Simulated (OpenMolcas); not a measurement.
# AlSiH5O2 (SMILES O[SiH2][O][AlH2]): a chain of runs

Aim: the energy (HF/ANO-RCC-MB), then the energy (CASSCF(2,2)/ANO-RCC-VDZP), then an energy scan (CASPT2(2,2)/ANO-RCC-VDZP), then the energy along one coordinate (SC-NEVPT2(2,2)/ANO-RCC-VDZP), then the energy along one coordinate (MC-PDFT[tPBE](2,2)/ANO-RCC-VDZP) of AlSiH5O2. 

The calculation is run with OpenMolcas 26.06.

### 1 The molecule

The species is AlSiH5O2 (9 atoms), meant as a singlet with charge 0. SMILES: `O[SiH2][O][AlH2]`. The shape is that of a PBE0-D4/def2-TZVP optimisation. This is one conformer, not always the lowest.

Bond lengths: O1–Si2 1.642 Å, Si2–O3 1.619 Å, O3–Al4 1.683 Å, O1–H5 0.958 Å, Si2–H6 1.480 Å, Si2–H7 1.487 Å, Al4–H8 1.580 Å, Al4–H9 1.579 Å. Some angles: O1–Si2–O3 112.5°, Si2–O3–Al4 173.6°, O1–Si2–H6 104.7°, O1–Si2–H7 110.2°, O3–Si2–H6 110.1°, O3–Si2–H7 107.6°, Si2–O1–H5 117.9°, O3–Al4–H8 117.8°, O3–Al4–H9 118.1°, H6–Si2–H7 111.8°.

### 2 A single-point energy at HF/ANO-RCC-MB (DKH2) (run 1)

The input, input.xyz:

```xyz
9

O     -0.795100     1.829400    -0.898200
Si     0.173000     1.196700     0.266900
O      0.250800    -0.418900     0.197700
Al     0.325700    -2.080500    -0.060600
H     -1.740800     1.705800    -0.810900
H      1.506100     1.782800     0.005000
H     -0.337300     1.564900     1.614200
H     -0.959500    -2.795700    -0.636800
H      1.665600    -2.830600     0.305400
```

The input, step1.inp:

```
* AlH5O2Si Hartree-Fock

&GATEWAY
 COORD
 input.xyz
 BASIS
 ANO-RCC-MB
 GROUP
 NoSym

&SEWARD

&SCF
 PRORBITALS
 0

&LOCALISATION
 OCCUPIED
 FREEZE
 PIPEK-MEZEY

&LOCALISATION
 FILEORB
 $Project.LocOrb
 VIRTUAL
 PIPEK-MEZEY
```

The run is started by

```sh
$ export MOLCAS_MEM=1860
$ pymolcas step1.inp > step1.log
```

What it wrote, shortened:

```text
--- Start Module: gateway ---
[...]
--- Stop Module: gateway /rc=_RC_ALL_IS_WELL_ ---
[...]
      Basis functions           33
[...]
       Convergence after  10 Iterations
[...]
::    Total SCF energy                               -684.4720919748
[...]
      Total spin, S                                     0.0000000000
[...]
      Total electronic charge=   48.000000
      Total            charge=   -0.000000
[...]
      Dipole Moment (debye):
      Origin of the operator (angstrom)=    0.0550   -0.0073   -0.0532
                   X= -8.3354E-01               Y= -8.7726E-01               Z=  1.0064E+00           Total=  1.5739E+00
      Quadrupole Moment (debye*angstrom):
[...]
--- Start Module: localisation ---
[...]
--- Stop Module: localisation /rc=_RC_ALL_IS_WELL_ ---
--- Start Module: localisation ---
[...]
--- Stop Module: localisation /rc=_RC_ALL_IS_WELL_ ---
[...]
```

Run time: 2.3 s. Hardware: 1 thread of Intel Xeon 6975P-C (Granite Rapids), shared host; peak memory 0.38 GiB.

### 3 The energy at CASSCF(2,2)/ANO-RCC-VDZP (DKH2, RICD fitting) (run 2)

input.xyz is that of step 2.

The input, step2.input:

```
* AlH5O2Si CASSCF

&gateway
 coord = input.xyz
 basis = ANO-RCC-MB
 group = NoSym

&seward

&rasscf
 fileorb = $CurrDir/step1.LocOrb
 alter = 2
 1 16 24
 1 25 33
 spin = 1
 nactel = 2 0 0
 inactive = 23
 ras2 = 2
 orblisting = Nothing
>>> COPY $Project.RunFile RUNFIL1
>>> COPY $Project.RasOrb INPORB

&gateway
 coord = input.xyz
 basis = ANO-RCC-VDZP
 group = NoSym
 ricd

&seward
>>> COPY $Project.RunFile RUNFIL2

&expbas

&rasscf
 fileorb = $Project.ExpOrb
 spin = 1
 nactel = 2 0 0
 inactive = 23
 ras2 = 2
 orblisting = Nothing
 orbappear = Compact
```

The run is started by

```sh
$ export MOLCAS_MEM=1860
$ pymolcas step2.input > step2.log
```

What it wrote, shortened:

```text
--- Start Module: gateway ---
[...]
      Basis functions           33
[...]
      Number of active orbitals                  2
[...]
      Spin quantum number                      0.0
[...]
      Active orbitals                            2
[...]
      Number of CSFs                             3
[...]
      Number of root(s) required                 1
[...]
      Convergence after 11 iterations
[...]
      printout of CI-coefficients larger than  0.05 for root  1
      energy=    -684.490400
      conf/sym  11     Coeff  Weight
             1  20   0.99484 0.98971
             3  02  -0.10142 0.01029
      Natural orbitals and occupation numbers for root  1
      sym 1:   1.979429   0.020571
      ************************************************************************************************************************
      *                                                    Final results                                                     *
[...]
::    RASSCF root number  1 Total energy:   -684.49039975
[...]
      Basis functions           89
[...]
      Convergence after 19 iterations
[...]
::    RASSCF root number  1 Total energy:   -684.86098471
[...]
      Total electronic charge=   48.000000
      Total            charge=   -0.000000
[...]
```

Wall time 7.8 s (1 thread of Intel Xeon 6975P-C (Granite Rapids), shared host); peak memory 0.38 GiB.

[end of part 1 of 4]
